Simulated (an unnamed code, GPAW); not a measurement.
## A script for Al$_{2}$GaSb$_{3}$ (GLLB-SC)

These are simulated results from GPAW 26.7.0, not measurements. The cell was built from a prototype and was relaxed with r2SCAN in plane waves (unnamed code). It may be hypothetical. All runs are without spin polarisation.

Space group P3m1 (No. 156), trigonal; conventional cell a = 4.361 Å, c = 10.661 Å, 29.26 Å³ an atom. Al has 4 Sb at 2.67 Å; Al has 4 Sb at 2.67–2.68 Å; Ga has 4 Sb at 2.66–2.67 Å; Sb has 4 Al at 2.67–2.68 Å; Sb has 1 Ga at 2.66 Å and 3 Al at 2.67 Å; Sb has 3 Ga at 2.67 Å and 1 Al at 2.67 Å.

GLLB-SC is a model potential. Its fundamental gap is the Kohn-Sham gap plus a derivative discontinuity, which the script evaluates at the band edges among the listed k points. Its total energy isn't variational and serves nothing here.

The script, run.py:

```python
import json
from ase import Atoms
from gpaw import GPAW, PW, FermiDirac

atoms = Atoms(['Al', 'Al', 'Ga', 'Sb', 'Sb', 'Sb'],
              cell=[[4.36094624, 0.0, 0.0], [-2.18047312, 3.77669023, 0.0], [0.0, 0.0, 10.66090278]],
              scaled_positions=[[0.0, 0.0, 0.000372319], [0.666666667, 0.333333333, 0.665669884], [0.333333333, 0.666666667, 0.333543661], [0.666666667, 0.333333333, 0.916723174], [0.333333333, 0.666666667, 0.58271112], [0.0, 0.0, 0.250979843]],
              pbc=True)
calc = GPAW(mode=PW(400), xc='GLLBSC', kpts={'size': (6, 6, 2), 'gamma': True},
            occupations=FermiDirac(0.02), maxiter=100, legacy_gpaw=True, txt='gpaw.txt')
atoms.calc = calc
res = {'energy': atoms.get_potential_energy(force_consistent=True)}
res['electrons'] = calc.get_number_of_electrons()
res['k'] = calc.get_ibz_k_points().tolist()
res['levels'] = [calc.get_eigenvalues(kpt=i).tolist() for i in range(len(res['k']))]
points = [[0.0, 0.0, 0.0], [0.5, 0.0, 0.0], [0.333333, 0.333333, 0.0], [0.0, 0.0, 0.5], [0.5, 0.0, 0.5], [0.333333, 0.333333, 0.5], [-0.005208, 0.002604, 0.0]]
bands = calc.fixed_density(kpts=points, symmetry='off', nbands=round(res['electrons']) // 2 + 6, convergence={'bands': -2}, txt='bands.txt')
res['points'] = [bands.get_eigenvalues(kpt=i).tolist() for i in range(len(points))]
homo, lumo = bands.get_homo_lumo()
potential = calc.hamiltonian.xc.response.calculate_discontinuity_potential(homo, lumo)
res['discontinuity'] = bands.hamiltonian.xc.response.calculate_discontinuity(potential)
json.dump(res, open('results.json', 'w'))
print('free energy (eV):', round(res['energy'], 5))
```

Command: `python run.py`.

The log gpaw.txt, trimmed of paths, versions and times, then the last line on the terminal. An iter line gives the energy in eV and the logarithms of the changes of orbitals (plane waves alone) and density (c: converged):

```
___ ___ ___ _ _ _
 |   |   |_  | | | |

 | | | | | . | | | |

 |__ |  _|___|_____|  26.7.0
 |___|_|

Input parameters:
  kpts: {gamma: True,
         size: (6, 6, 2)}
  maxiter: 100
  mode: {ecut: 400.0,
         name: pw}
  occupations: {fixmagmom: False,
                name: fermi-dirac,
                width: 0.02}
  xc: GLLBSC

System changes: positions, numbers, cell, pbc, initial_charges, initial_magmoms

Initialize ...

species:
  Al:
    name:    Aluminium
    Z:       13.0
    valence: 3
    core:    10
    charge:  0.0  # [|e|]
    compensation charges:
      type: gauss
      rc: 0.34  # [Å]
      lmax: 2
    cutoffs:
      filter: 1.91  # [Å]
      core: 2.36  # [Å]
    projectors
    | kind |    occ | energy [eV] | rcut [Å] |

    |------|--------|-------------|----------|

    |   3s |  2.000 |      -7.950 |    1.085 |

    |   3p |  1.000 |      -3.225 |    1.085 |

    |    s |        |      19.261 |    1.085 |

    |    p |        |      23.986 |    1.085 |

    |    d |        |       0.000 |    1.085 |

    Using partial waves for Al as LCAO basis

  Ga:
    name:    Gallium
    Z:       31.0
    valence: 3
    core:    28
    charge:  0.0  # [|e|]
    compensation charges:
      type: gauss
      rc: 0.37  # [Å]
      lmax: 2
    cutoffs:
      filter: 2.06  # [Å]
      core: 4.02  # [Å]
    projectors
    | kind |    occ | energy [eV] | rcut [Å] |

    |------|--------|-------------|----------|

    |   4s |  2.000 |      -9.380 |    1.164 |

    |   4p |  1.000 |      -3.146 |    1.164 |

    |    s |        |      17.831 |    1.164 |

    |    p |        |      24.065 |    1.164 |

    |    d |        |       0.000 |    1.164 |

    Using partial waves for Ga as LCAO basis

  Sb:
    name:    Antimony
    Z:       51.0
    valence: 15
    core:    36
    charge:  0.0  # [|e|]
    compensation charges:
      type: gauss
      rc: 0.36  # [Å]
      lmax: 2
    cutoffs:
      filter: 2.23  # [Å]
      core: 2.23  # [Å]
    projectors
    | kind |    occ | energy [eV] | rcut [Å] |

    |------|--------|-------------|----------|

    |   5s |  2.000 |     -14.453 |    1.154 |

    |   5p |  3.000 |      -6.823 |    1.233 |

    |   4d | 10.000 |     -35.067 |    1.196 |

    |    s |        |      12.758 |    1.154 |

    |    p |        |      20.389 |    1.233 |

    |    d |        |      -7.855 |    1.196 |

    Using partial waves for Sb as LCAO basis

Reference energy: -594636.710214  # eV

Spin-paired calculation

Convergence criteria:
 Maximum [total energy] change in last 3 cyles: 0.0005 eV / valence electron
 Maximum integral of absolute [dens]ity change: 0.0001 electrons / valence electron
 Maximum integral of absolute [eigenst]ate change: 4e-08 eV^2 / valence electron
 Maximum number of scf [iter]ations: 100
 (Square brackets indicate name in SCF output, whereas a 'c' in
 the SCF output indicates the quantity has converged.)

Symmetries present (total): 4

  ( 1  0  0)  ( 0 -1  0)  (-1  0  0)  (-1 -1  0)
  ( 0  1  0)  (-1  0  0)  ( 1  1  0)  ( 1  0  0)
  ( 0  0  1)  ( 0  0  1)  ( 0  0  1)  ( 0  0  1)

72 k-points: 6 x 6 x 2 Monkhorst-Pack grid + [1/12,1/12,1/4]
18 k-points in the irreducible part of the Brillouin zone
       k-points in crystal coordinates                weights
   0:     0.00000000    0.00000000    0.00000000          1/72
   1:     0.00000000    0.00000000    0.50000000          1/72
   2:     0.16666667    0.00000000    0.00000000          6/72
   3:     0.16666667    0.00000000    0.50000000          6/72
   4:     0.16666667    0.16666667    0.00000000          6/72
   5:     0.16666667    0.16666667    0.50000000          6/72
   6:     0.33333333   -0.16666667    0.00000000          0/72
   7:     0.33333333   -0.16666667    0.50000000          0/72
   8:     0.33333333    0.00000000    0.00000000          6/72
   9:     0.33333333    0.00000000    0.50000000          6/72
          ...
  17:     0.50000000    0.50000000    0.50000000          3/72

Wave functions: Plane wave expansion
  Cutoff energy: 400.000 eV
  Number of coefficients (min, max): 3166, 3219
  Pulay-stress correction: 0.000000 eV/Ang^3 (de/decut=0.000000)
  Using FFTW library
  ScaLapack parameters: grid=1x1, blocksize=None
  Wavefunction extrapolation:
    Improved wavefunction reuse through dual PAW basis

Occupation numbers: Fermi-Dirac:
  width: 0.0200  # eV

Eigensolver
   Davidson(niter=2)

Densities:
  Coarse grid: 21*21*50 grid
  Fine grid: 42*42*100 grid
  Total Charge: 0.000000

Density mixing:
  Method: separate
  Backend: msr1
  Linear mixing parameter: 0.05
  old densities: 10
  Width of damping distribution: 1.1
  Damping of long wavelength oscillations: 20

Hamiltonian:
  XC and Coulomb potentials evaluated on a 42*42*100 grid
  Using the GLLBSC Exchange-Correlation functional
  External potential:
    NoExternalPotential

XC parameters: GLLBSC functional being used consists of
  -----------------------------------------------------------------------
  | Weight | Module     | Description                                   |

  -----------------------------------------------------------------------
  |  1.000 | SCREENING  | GGA_X_PBE_SOL with 2 nearest neighbor stencil |

  |  1.000 | RESPONSE   | eps=0.0500 eV                                 |

  |  1.000 | XC         | GGA_C_PBE_SOL with 2 nearest neighbor stencil |

  -----------------------------------------------------------------------

Total number of cores used: 1

Number of atoms: 6
Number of atomic orbitals: 39
Number of bands in calculation: 37
Number of valence electrons: 54
Bands to converge: occupied

... initialized

Initializing position-dependent things.

Density initialized from atomic densities
Creating initial wave functions:
  37 bands from LCAO basis set
Positions:
   0 Al     0.000000    0.000000    0.003969    ( 0.0000,  0.0000,  0.0000)
   1 Al     2.180473    1.258897    7.096642    ( 0.0000,  0.0000,  0.0000)
   2 Ga    -0.000000    2.517793    3.555877    ( 0.0000,  0.0000,  0.0000)
   3 Sb     2.180473    1.258897    9.773097    ( 0.0000,  0.0000,  0.0000)
   4 Sb    -0.000000    2.517793    6.212227    ( 0.0000,  0.0000,  0.0000)
   5 Sb     0.000000    0.000000    2.675672    ( 0.0000,  0.0000,  0.0000)

Unit cell:
           periodic     x           y           z      points  spacing
  1. axis:    yes    4.360946    0.000000    0.000000    21     0.1798
  2. axis:    yes   -2.180473    3.776690    0.000000    21     0.1798
  3. axis:    yes    0.000000    0.000000   10.660903    50     0.2132

  Lengths:   4.360946   4.360946  10.660903
  Angles:   90.000000  90.000000 120.000000

Effective grid spacing dv^(1/3) = 0.1997

iter:   1   -26.710407
iter:   2   -27.720674   -0.71  -1.20
iter:   3   -35.512392   -0.34  -1.14
iter:   4   -26.989383   -0.65  -1.06
iter:   5   -27.452641   -1.30  -1.37
iter:   6   -27.241922   -1.74  -1.33
iter:   7   -27.011685   -2.73  -1.27
iter:   8   -26.634819   -2.28  -1.39
iter:   9   -26.526116   -2.50  -1.70
iter:  10   -26.510228   -3.14  -2.66
iter:  11   -26.503373c  -4.34  -2.65
iter:  12   -26.495769c  -5.02  -2.72
iter:  13   -26.496242c  -5.11  -3.09
iter:  14   -26.496173c  -5.92  -3.82
iter:  15   -26.495466c  -6.54  -4.06c
iter:  16   -26.495533c  -7.22  -4.54c
iter:  17   -26.495523c  -7.90c -4.78c

Converged after 17 iterations.

Energy contributions relative to reference atoms: (reference = -594636.710214)

Kinetic:        +88.394681
Potential:      -79.662339
External:        +0.000000
XC:             -35.868857
Entropy (-ST):   -0.000000
Local:           +0.640991
SIC:             +0.000000
--------------------------
Free energy:    -26.495523
Extrapolated:   -26.495523

GLLBSC response reference energy: 4.02307 eV (from HOMO)

Showing only first 2 kpts
 Kpt  Band  Eigenvalues  Occupancy
  0    25      4.00673    2.00000
  0    26      4.02305    2.00000
  0    27      4.70635    0.00000
  0    28      5.70728    0.00000

  1    25      3.76020    2.00000
  1    26      3.78612    2.00000
  1    27      4.95206    0.00000
  1    28      5.86574    0.00000

Fermi level: 4.37056

Gap: 0.683 eV
Transition (v -> c):
  (s=0, k=0, n=26, [0.00, 0.00, 0.00]) -> (s=0, k=0, n=27, [0.00, 0.00, 0.00])
No difference between direct/indirect transitions

free energy (eV): -26.49552
```

The gap in the log is over the mesh alone; results.json adds the listed points. GLLB-SC gives a gap of 0.95 eV (0.683 eV Kohn-Sham over the listed points plus 0.265 eV discontinuity). On the same cell, plane-wave PBE (unnamed code, 12×12×4 k points and the special points) gives a gap of 0.51 eV and r2SCAN a gap of 0.87 eV; on shared hosts these took about 24 and 42 core-seconds on the 6-atom cell. Spin-orbit coupling, left out in all these runs, can cut or reorder the gap by tenths of an eV, up to about 1 eV with Pb or Bi.

Spin-orbit coupling is left out, which matters wherever the heavy atoms make up the band edges.
